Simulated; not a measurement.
# TiNi (P2_1/m): relaxation of cell and ions, by script

What cell does TiNi (P2_1/m) relax to? A script is to give a relaxation of cell and ions; the system is TiNi (P2_1/m).

Program: the Python package of the program. Level of theory: DFT LDA, plane waves, PAW. These are calculated values, not measurements.

## 1. The system

It takes space group P2_1/m (No. 11, monoclinic). Conventional cell: a = 2.884 Å, b = 4.106 Å, c = 4.667 Å, α = 90.00°, β = 97.94°, γ = 90.00°. Ti (site symmetry m) is surrounded by 7 Ni at 2.51 to 2.62 Å and 4 Ti at 2.88 to 2.99 Å. Around Ni (site symmetry m) lie 7 Ti at 2.51 to 2.62 Å and 4 Ni at 2.61 to 2.88 Å.

No structure file is read: the coordinates are typed or built in the script.

## 2. The script

tini.py reads:

```python
"""Variable-cell relaxation of TiNi."""

import warnings

import dft
from ase import Atoms
from ase.data import atomic_numbers
from ase.neighborlist import neighbor_list
import numpy as np
from pymatgen.core import Structure
from pymatgen.symmetry.analyzer import SpacegroupAnalyzer
import spglib

def edges_and_angles(cell):
    cell = np.asarray(cell)
    a, b, c = np.linalg.norm(cell, axis=1)
    cosines = cell[1] @ cell[2] / (b * c), cell[0] @ cell[2] / (a * c), cell[0] @ cell[1] / (a * b)
    return (a, b, c, *np.degrees(np.arccos(cosines)))

warnings.simplefilter("ignore", dft.DeckWarning)

tini = (
    dft.Lattice.from_parameters(2.8837, 4.1062, 4.6674, alpha=90.0, beta=97.938, gamma=90.0)
    .atom("Ti", (0.4113, 0.75, 0.7184))
    .atom("Ti", (0.5887, 0.25, 0.2816))
    .atom("Ni", (0.9613, 0.25, 0.8252), moment=1.5)
    .atom("Ni", (0.0387, 0.75, 0.1748), moment=-1.5)
)

# every cell quantity that the symmetry leaves free
calc = (
    tini.calculation()
    .functional("lda")
    .pseudopotentials("paw")
    .kpoints(10, 7, 7)
    .occupations("fermi_dirac", width=0.1)  # fractional filling near the Fermi level
    .spin("collinear")  # spin-polarised run
    .relax(force_tolerance=0.01, max_steps=100, cell=True)  # relax until the tolerances are met
)
steps = []


def follow(event):
    if event["event"] != "relax_step":
        return
    row = event["data"]
    steps.append(row)
    print(f"step {row['step']:3d}  E = {row['lagrangian_ev']:.5f} eV  largest force component = {row['allowed_force_max_ev_ang']:.4f} eV/A  P = {row['pressure_gpa']:.3f} GPa")


outcome = calc.session().plan(threads=1).execute(on_event=follow)
data = outcome.report

first, last = steps[0], steps[-1]
symbols = [site.symbol for site in outcome.lattice.sites]
print(f"energy gained {first['lagrangian_ev'] - last['lagrangian_ev']:.4f} eV in {len(steps) - 1} steps")
for label, vectors in (("before", first["cell_ang"]), ("after", outcome.lattice.cell_ang)):
    print(label, "a b c (A) {:.4f} {:.4f} {:.4f}  angles {:.2f} {:.2f} {:.2f}".format(*edges_and_angles(vectors)), f" V = {abs(np.linalg.det(vectors)):.3f} A^3")
print("final stress xx yy zz (GPa, compression positive):", np.round(np.diag(data["stress_gpa"]), 3) + 0.0)

final = Atoms(symbols, positions=last["positions_ang"], cell=outcome.lattice.cell_ang, pbc=True)
i, j, d = neighbor_list("ijd", final, 4.5)
print("neighbours within 1.2 times the shortest distance of each atom (A)")
for atom in range(len(final)):
    near = [m for m in np.argsort(d) if i[m] == atom]
    shell = [m for m in near if d[m] < 1.2 * d[near[0]]]
    print(f"{symbols[atom]}{atom} ({len(shell)}):", ", ".join(f"{symbols[j[m]]} {d[m]:.3f}" for m in shell))

print("atom   start x y z (A)              end x y z (A)")
for symbol, a, b in zip(symbols, first["positions_ang"], last["positions_ang"]):
    print(f"{symbol:3s}", " ".join(f"{v:8.4f}" for v in a), "  ", " ".join(f"{v:8.4f}" for v in b))

fractions = [site.position_frac for site in outcome.lattice.sites]
numbers = [atomic_numbers[s] for s in symbols]
for tolerance in (1e-3, 1e-2, 1e-1):
    print(f"space group at {tolerance} A:", spglib.get_spacegroup((outcome.lattice.cell_ang, fractions, numbers), symprec=tolerance))

print("%-22s %14.5f eV" % ("F = E - TS", data["free_energy_ev"]))
print("%-22s %14.5f eV" % ("E", data["internal_energy_ev"]))
print("%-22s %14.5f eV" % ("Harris-Foulkes", data["harris_foulkes_ev"]))
print("%-22s %14.5f eV" % ("Fermi level", data["fermi_energy_ev"]))

final = Structure(outcome.lattice.cell_ang, [s.symbol for s in outcome.lattice.sites], [s.position_frac for s in outcome.lattice.sites])
analyser = SpacegroupAnalyzer(final, symprec=0.01)
standard = analyser.get_conventional_standard_structure()
print(analyser.get_crystal_system(), analyser.get_space_group_symbol(), len(standard), "atoms in the conventional cell")
print("a b c (A):", [round(x, 4) for x in standard.lattice.abc], " angles:", [round(x, 2) for x in standard.lattice.angles])
print(f"mass density {float(final.density):.3f} g/cm^3")
```

## 3. The input behind the calls

The package turns the script's settings into the engine's input:

```yaml
crystal:
  lattice:
    a: 2.8837
    b: 4.1062
    c: 4.6674
    alpha: 90.0
    beta: 97.938
    gamma: 90.0
  atoms:
    - { symbol: Ti, position: [0.4113, 0.75, 0.7184] }
    - { symbol: Ti, position: [0.5887, 0.25, 0.2816] }
    - { symbol: Ni, position: [0.9613, 0.25, 0.8252], spin: 1.5 }
    - { symbol: Ni, position: [0.0387, 0.75, 0.1748], spin: -1.5 }
kpoints:
  mp_grid:
    grid: [10, 7, 7]
hamiltonian:
  xc: lda
  pseudopotentials:
    kind: paw
magnetization:
  spin_polarized: true
scf:
  occupations:
    method: fermi_dirac
    width: 0.1
relax:
  f_tol: 0.01
  max_steps: 100
  cell: {}
```

## 4. Launch

On the command line:

```console
> python tini.py
```

Standard output:

```text
RunWarning: the starting moments were not kept: the SCF closed with an absolute magnetisation of 8.2e-6 μB, where they sum to 3 μB in size (2 sites). That is at most 0.1 of that sum. Measured as dr2_m measures the in/out step, that magnetisation stands [...]
step   1  E = -16449.00608 eV  largest force component = 0.1421 eV/A  P = -11.173 GPa
step   2  E = -16449.14191 eV  largest force component = 0.1446 eV/A  P = 0.422 GPa
step   3  E = -16449.14759 eV  largest force component = 0.0224 eV/A  P = -0.077 GPa
step   4  E = -16449.14932 eV  largest force component = 0.0368 eV/A  P = -0.073 GPa
step   5  E = -16449.15010 eV  largest force component = 0.0267 eV/A  P = 0.107 GPa
step   6  E = -16449.15083 eV  largest force component = 0.0119 eV/A  P = -0.060 GPa
step   7  E = -16449.15131 eV  largest force component = 0.0235 eV/A  P = -0.056 GPa
step   8  E = -16449.15110 eV  largest force component = 0.0574 eV/A  P = -0.036 GPa
step   9  E = -16449.15208 eV  largest force component = 0.0155 eV/A  P = 0.015 GPa
step  10  E = -16449.15173 eV  largest force component = 0.0349 eV/A  P = -0.243 GPa
step  11  E = -16449.15242 eV  largest force component = 0.0101 eV/A  P = 0.163 GPa
step  12  E = -16449.15183 eV  largest force component = 0.0221 eV/A  P = -0.612 GPa
step  13  E = -16449.15241 eV  largest force component = 0.0127 eV/A  P = 0.026 GPa
step  14  E = -16449.15228 eV  largest force component = 0.0350 eV/A  P = -0.038 GPa
step  15  E = -16449.15245 eV  largest force component = 0.0011 eV/A  P = -0.001 GPa
step  16  E = -16449.15165 eV  largest force component = 0.0013 eV/A  P = 0.007 GPa
step  17  E = -16449.15174 eV  largest force component = 0.0021 eV/A  P = 0.005 GPa
step  18  E = -16449.15185 eV  largest force component = 0.0013 eV/A  P = 0.001 GPa
step  19  E = -16449.15197 eV  largest force component = 0.0013 eV/A  P = 0.007 GPa
step  20  E = -16449.15200 eV  largest force component = 0.0021 eV/A  P = 0.007 GPa
step  21  E = -16449.15201 eV  largest force component = 0.0011 eV/A  P = -0.005 GPa
step  22  E = -16449.15215 eV  largest force component = 0.0011 eV/A  P = 0.004 GPa
energy gained 0.1461 eV in 21 steps
before a b c (A) 2.8837 4.1062 4.6674  angles 90.00 97.94 90.00  V = 54.737 A^3
after a b c (A) 2.8390 3.9413 4.7657  angles 90.00 105.44 90.00  V = 51.401 A^3
final stress xx yy zz (GPa, compression positive): [-0.016  0.034 -0.005]
neighbours within 1.2 times the shortest distance of each atom (A)
Ti0 (9): Ni 2.480, Ni 2.480, Ni 2.496, Ni 2.496, Ni 2.499, Ni 2.522, Ni 2.545, Ti 2.839, Ti 2.839
Ti1 (9): Ni 2.480, Ni 2.480, Ni 2.496, Ni 2.496, Ni 2.499, Ni 2.522, Ni 2.545, Ti 2.839, Ti 2.839
Ni2 (11): Ti 2.480, Ti 2.480, Ti 2.496, Ti 2.496, Ti 2.499, Ni 2.513, Ni 2.513, Ti 2.522, Ti 2.545, Ni 2.839, Ni 2.839
Ni3 (11): Ti 2.480, Ti 2.480, Ti 2.496, Ti 2.496, Ti 2.499, Ni 2.513, Ni 2.513, Ti 2.522, Ti 2.545, Ni 2.839, Ni 2.839
atom   start x y z (A)              end x y z (A)
Ti    0.7230   3.0797   3.3209      0.3597   2.9560   3.2581
Ti    1.5161   1.0266   1.3017      1.5248   0.9853   1.2161
Ni    2.2402   1.0266   3.8146      1.8273   0.9853   3.6969
Ni   -0.0011   3.0796   0.8080      0.0572   2.9560   0.7773
space group at 0.001 A: P2_1/m (11)
space group at 0.01 A: P2_1/m (11)
space group at 0.1 A: P2_1/m (11)
F = E - TS               -16449.15215 eV
E                        -16449.04501 eV
Harris-Foulkes           -16449.15215 eV
Fermi level                  16.76808 eV
monoclinic P2_1/m 4 atoms in the conventional cell
a b c (A): [2.839, 3.9413, 4.7657]  angles: [90.0, 105.44, 90.0]
mass density 6.885 g/cm^3
```

(Warnings from the package without file and line, shortened, repeats left out.)

Wall time 39 min (1 thread of Arm Neoverse V1, shared host); peak memory 0.89 GiB.

A comment line of the script is reworded here; the code is as run.

## 5. What the engine kept of the run

The report of the run holds:

```csv
item,value
SCF cycles in all,302
k-points solved,144
plane waves,1009
bands,38
valence electrons,60
free energy (eV),-16449.15215
Fermi level (eV),16.768
pressure (GPa; positive when compressed),0.00
```

## 6. Path of the relaxation

Step by step:

| step | energy from step 1 (eV/cell) | largest force component (eV/Å) | pressure (GPa) | volume (Å³) |
| --- | --- | --- | --- | --- |
| 1 | 0.0000 | 0.1421 | -11.17 | 54.74 |
| 2 | -0.1358 | 0.1446 | 0.42 | 50.74 |
| 3 | -0.1415 | 0.0224 | -0.08 | 50.95 |
| 4 | -0.1432 | 0.0368 | -0.07 | 50.96 |
| 5 | -0.1440 | 0.0267 | 0.11 | 50.94 |
| 6 | -0.1448 | 0.0119 | -0.06 | 51.05 |
| 7 | -0.1452 | 0.0235 | -0.06 | 51.13 |
| 8 | -0.1450 | 0.0574 | -0.04 | 51.40 |
| 9 | -0.1460 | 0.0155 | 0.01 | 51.24 |
| 10 | -0.1457 | 0.0349 | -0.24 | 51.48 |
| 11 | -0.1463 | 0.0101 | 0.16 | 51.27 |
| 12 | -0.1457 | 0.0221 | -0.61 | 51.57 |
| 13 | -0.1463 | 0.0127 | 0.03 | 51.35 |
| 14 | -0.1462 | 0.0350 | -0.04 | 51.39 |
| 15 | -0.1464 | 0.0011 | 0.00 | 51.35 |
| 16 | -0.1456 | 0.0013 | 0.01 | 51.35 |
| 17 | -0.1457 | 0.0021 | 0.00 | 51.36 |
| 18 | -0.1458 | 0.0013 | 0.00 | 51.38 |
| 19 | -0.1459 | 0.0013 | 0.01 | 51.39 |
| 20 | -0.1459 | 0.0021 | 0.01 | 51.40 |
| 21 | -0.1459 | 0.0011 | 0.00 | 51.40 |
| 22 | -0.1461 | 0.0011 | 0.00 | 51.40 |

Step 1 is the start. Steps 16, 22 each repeat the geometry before them on a plane-wave basis chosen anew, so the energy can jump there without any move. Steps 8, 10, 12, 14 were tried and not accepted.

|  | before | after | change |
| --- | --- | --- | --- |
| a (Å) | 2.884 | 2.839 | -1.6 % |
| b (Å) | 4.106 | 3.941 | -4.0 % |
| c (Å) | 4.667 | 4.766 | +2.1 % |
| β (°) | 97.94 | 105.44 | +7.7 % |
| volume (Å³/atom) | 13.68 | 12.85 | -6.1 % |
| shortest distance (Å) | 2.515 | 2.480 | -1.4 % |
| space group (0.01 Å) | P2_1/m | P2_1/m | same |

## 7. Summary of results

| quantity | value |
| --- | --- |
| free energy | -16449.1522 eV (-4112.2880 eV/atom) |
| moment, net / absolute | 0.00 / 0.00 μB per cell |
| moves of the relaxation | 15 |
| energy gained (ahead of the last change of basis) | 36.5 meV/atom |
| last largest force component | 0.0011 eV/Å |
| relaxed conventional cell | a = 2.839 Å, b = 3.941 Å, c = 4.766 Å, α = 90.00°, β = 105.44°, γ = 90.00° |
| space group at the end | P2_1/m |

In words: The volume shrank by 6.1 % over 15 moves, and the space group stayed P2_1/m. The starting moments died away: the state reached is non-magnetic. Notes:
- The SCF didn't keep the moments it started from (some shrank, vanished or turned); what is printed is the state reached.
- Only differences from the Fermi energy are physical; the zero of the scale is a convention.
- Energies along a relaxation are free energies. Rows at an unchanged volume are solved on a plane-wave basis chosen afresh for that cell, so the energy jumps there and such rows are no steps of the walk.
- The script silences the warnings on its input, which a real study should read. The starting moments were not kept in at least one run, so it stands on a weaker or other magnetic state than the one typed.
